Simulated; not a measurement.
**The first electron to leave Rh⁴⁺**

Rh⁴⁺ stands in [Kr] 4d(3/2: 4, 5/2: 1). From which sub-shell is an electron easiest to take? Each removal is a run of its own. The parent's configuration is the lowest that an earlier search found at this level.

Program: a radial shooting solver on a logarithmic mesh, Libxc functionals. Level of theory: Dirac Kohn-Sham, PBE, spin-unpolarised, spherical densities, finite nucleus. These are calculated values, not measurements, unless marked.

6 further runs of the same task are left out: 6 set aside as unsound or not needed.

### Step 1. Starting point

- element: rhodium (Z = 45)
- charge: +4
- electrons: 41
- configuration: [Kr] 4d(3/2: 4, 5/2: 1)
- nuclear rms radius: 4.4945 fm

In the logs a row gives level, spin channel, occupation and eigenvalue; Etot, Ekin, Encl (electron-nucleus), Eh (Hartree) and Exc are energies, all in hartree; err is the last residual, it the number of iterations.

A shell typed twice in an input gives the lower j, then the higher j.

### Step 2. The parent, Rh⁴⁺

The parent was computed earlier with the same settings: E = -4781.069894 hartree. Its outer levels (eV):

```csv
level,occupation,energy (eV)
3p3/2,4,-528.90
3d3/2,4,-357.57
3d5/2,6,-352.66
4s1/2,2,-134.86
4p1/2,2,-104.93
4p3/2,4,-100.82
4d3/2,4,-54.806
4d5/2,1,-54.269
```

### Step 3. Remove 4d5/2: [Kr] 4d(3/2: 4, 5/2: 0)

The run's settings:

```text
Z 45
configuration [Kr] 4d4 4d0
relativity Dirac
functional pbe,pbe
spin unpolarised
j_filling energy
nucleus finite rms 4.4945 fm
c 137.035999084
```

The program printed:

```text
1s1/2   1   2.0000        -848.86800270
2s1/2   1   2.0000        -125.37015041
2p1/2   1   2.0000        -116.27769383
2p3/2   1   4.0000        -110.96355841
3s1/2   1   2.0000         -24.61085538
3p1/2   1   2.0000         -21.05335754
3p3/2   1   4.0000         -20.13780794
3d3/2   1   4.0000         -13.84402890
3d5/2   1   6.0000         -13.66327042
4s1/2   1   2.0000          -5.60621557
4p1/2   1   2.0000          -4.49552687
4p3/2   1   4.0000          -4.34023545
4d3/2   1   4.0000          -2.60974386
4d5/2   1   0.0000          -2.58824587
Etot -4778.7818185130345
Ekin 4982.494011635649
Encl -11462.965423058198
Eh 1838.1054486670635
Exc -136.4158557575488
err 6.224368917752932e-09
it 14
```

E − E(parent) = 62.262 eV.

### Step 4. Remove 4d3/2: [Kr] 4d(3/2: 3, 5/2: 1)

Settings, as their differences from step 3:

```diff
@@ -1,3 +1,3 @@
 Z 45
-configuration [Kr] 4d4 4d0
+configuration [Kr] 4d3 4d1
 relativity Dirac
```

The program printed:

```text
1s1/2   1   2.0000        -848.87307201
2s1/2   1   2.0000        -125.37472854
2p1/2   1   2.0000        -116.28242917
2p3/2   1   4.0000        -110.96826310
3s1/2   1   2.0000         -24.61470443
3p1/2   1   2.0000         -21.05721063
3p3/2   1   4.0000         -20.14165128
3d3/2   1   4.0000         -13.84786906
3d5/2   1   6.0000         -13.66710447
4s1/2   1   2.0000          -5.60868126
4p1/2   1   2.0000          -4.49783376
4p3/2   1   4.0000          -4.34247551
4d3/2   1   3.0000          -2.61155434
4d5/2   1   1.0000          -2.59003671
Etot -4778.760310703836
Ekin 4982.43028698828
Encl -11462.740958318422
Eh 1837.9612426413596
Exc -136.4108820150537
err 6.217220267288446e-09
it 14
```

E − E(parent) = 62.847 eV.

### Step 5. Remove 4p3/2: [Ar] 3d10 4s2 4p(1/2: 2, 3/2: 3) 4d(3/2: 4, 5/2: 1)

Settings, as their differences from step 4:

```diff
@@ -1,3 +1,3 @@
 Z 45
-configuration [Kr] 4d3 4d1
+configuration [Ar] 3d10 4s2 4p2 4p3 4d4 4d1
 relativity Dirac
```

The program printed:

```text
1s1/2   1   2.0000        -849.01114453
2s1/2   1   2.0000        -125.46814752
2p1/2   1   2.0000        -116.38091506
2p3/2   1   4.0000        -111.06550480
3s1/2   1   2.0000         -24.70378556
3p1/2   1   2.0000         -21.14660366
3p3/2   1   4.0000         -20.23074260
3d3/2   1   4.0000         -13.93501801
3d5/2   1   6.0000         -13.75419058
4s1/2   1   2.0000          -5.66212606
4p1/2   1   2.0000          -4.54783847
4p3/2   1   3.0000          -4.39098721
4d3/2   1   4.0000          -2.65058288
4d5/2   1   1.0000          -2.62864414
Etot -4777.024606624352
Ekin 4980.679741325785
Encl -11456.170318894878
Eh 1834.7308663053464
Exc -136.2648953606045
err 6.155224992408447e-09
it 14
```

E − E(parent) = 110.08 eV.

### Step 6. Remove 4p1/2: [Ar] 3d10 4s2 4p(1/2: 1, 3/2: 4) 4d(3/2: 4, 5/2: 1)

Settings, as their differences from step 5:

```diff
@@ -1,3 +1,3 @@
 Z 45
-configuration [Ar] 3d10 4s2 4p2 4p3 4d4 4d1
+configuration [Ar] 3d10 4s2 4p1 4p4 4d4 4d1
 relativity Dirac
```

The program printed:

```text
1s1/2   1   2.0000        -849.03224680
2s1/2   1   2.0000        -125.48394843
2p1/2   1   2.0000        -116.39698661
2p3/2   1   4.0000        -111.08145657
3s1/2   1   2.0000         -24.71784019
3p1/2   1   2.0000         -21.16064477
3p3/2   1   4.0000         -20.24470298
3d3/2   1   4.0000         -13.94892134
3d5/2   1   6.0000         -13.76806862
4s1/2   1   2.0000          -5.66896109
4p1/2   1   1.0000          -4.55409896
4p3/2   1   4.0000          -4.39700672
4d3/2   1   4.0000          -2.65513760
4d5/2   1   1.0000          -2.63313346
Etot -4776.8676348419285
Ekin 4980.186296731943
Encl -11455.040695057889
Eh 1834.2380015348538
Exc -136.25123805083615
err 5.04360533490999e-09
it 14
```

E − E(parent) = 114.35 eV.

### Step 7. Ion rearranged (move 4d3/2 to 5s1/2 after a removal): [Kr] 4d(3/2: 3, 5/2: 0) 5s1

Settings, as their differences from step 6:

```diff
@@ -1,3 +1,3 @@
 Z 45
-configuration [Ar] 3d10 4s2 4p1 4p4 4d4 4d1
+configuration [Kr] 4d3 4d0 5s1
 relativity Dirac
```

The program printed:

```text
1s1/2   1   2.0000        -849.12263657
2s1/2   1   2.0000        -125.64334942
2p1/2   1   2.0000        -116.54993184
2p3/2   1   4.0000        -111.23611883
3s1/2   1   2.0000         -24.86823782
3p1/2   1   2.0000         -21.31112106
3p3/2   1   4.0000         -20.39502906
3d3/2   1   4.0000         -14.10404372
3d5/2   1   6.0000         -13.92307252
4s1/2   1   2.0000          -5.81575500
4p1/2   1   2.0000          -4.69618515
4p3/2   1   4.0000          -4.53727747
4d3/2   1   3.0000          -2.78098651
4d5/2   1   0.0000          -2.75830478
5s1/2   1   1.0000          -2.00736596
Etot -4778.052362737275
Ekin 4981.92055938993
Encl -11452.31896413207
Eh 1828.3798239454698
Exc -136.0337819406045
err 4.20455156413517e-10
it 15
```

E − E(parent) = 82.111 eV.

### Step 8. Ion rearranged (move 4d3/2 to 5p1/2 after a removal): [Kr] 4d(3/2: 3, 5/2: 0) 5p(1/2: 1, 3/2: 0)

Settings, as their differences from step 7:

```diff
@@ -1,3 +1,3 @@
 Z 45
-configuration [Kr] 4d3 4d0 5s1
+configuration [Kr] 4d3 4d0 5p1 5p0
 relativity Dirac
```

The program printed:

```text
1s1/2   1   2.0000        -849.15616665
2s1/2   1   2.0000        -125.67761371
2p1/2   1   2.0000        -116.58381014
2p3/2   1   4.0000        -111.27005880
3s1/2   1   2.0000         -24.90334216
3p1/2   1   2.0000         -21.34618516
3p3/2   1   4.0000         -20.43008105
3d3/2   1   4.0000         -14.13913197
3d5/2   1   6.0000         -13.95816095
4s1/2   1   2.0000          -5.84916574
4p1/2   1   2.0000          -4.72897652
4p3/2   1   4.0000          -4.56984323
4d3/2   1   3.0000          -2.81104494
4d5/2   1   0.0000          -2.78825203
5p1/2   1   1.0000          -1.70259367
5p3/2   1   0.0000          -1.66964453
Etot -4777.729303142226
Ekin 4981.573655238957
Encl -11450.33448210008
Eh 1827.0236035431185
Exc -135.99207982422257
err 1.2706831745925403e-09
it 15
```

E − E(parent) = 90.902 eV.

### Step 9. What came out

```csv
case,final configuration,Δ-SCF (eV),−ε of the level emptied (eV)
remove 4d5/2,"[Kr] 4d(3/2: 4, 5/2: 0)",62.262,54.269
remove 4d3/2,"[Kr] 4d(3/2: 3, 5/2: 1)",62.847,54.806
ion rearranged (move 4d3/2 to 5s1/2 after a removal),"[Kr] 4d(3/2: 3, 5/2: 0) 5s1",82.111,-
ion rearranged (move 4d3/2 to 5p1/2 after a removal),"[Kr] 4d(3/2: 3, 5/2: 0) 5p(1/2: 1, 3/2: 0)",90.902,-
remove 4p3/2,"[Ar] 3d10 4s2 4p(1/2: 2, 3/2: 3) 4d(3/2: 4, 5/2: 1)",110.08,100.82
remove 4p1/2,"[Ar] 3d10 4s2 4p(1/2: 1, 3/2: 4) 4d(3/2: 4, 5/2: 1)",114.35,104.93
```

What this shows: Removal from 4d5/2 costs least (62.262 eV), ahead of 4d3/2 (62.847 eV). 4d5/2 is also the highest occupied level of the parent. NIST lists 63 eV (theoretical), between the same two configurations. Spin polarisation and multiplet splitting are left out, so open shells lie too high by an amount that depends on their filling.

Run times: 7 timed runs behind this needed 0.1 to 0.11 s of wall time each (median 0.1 s), on one thread (processor not recorded).
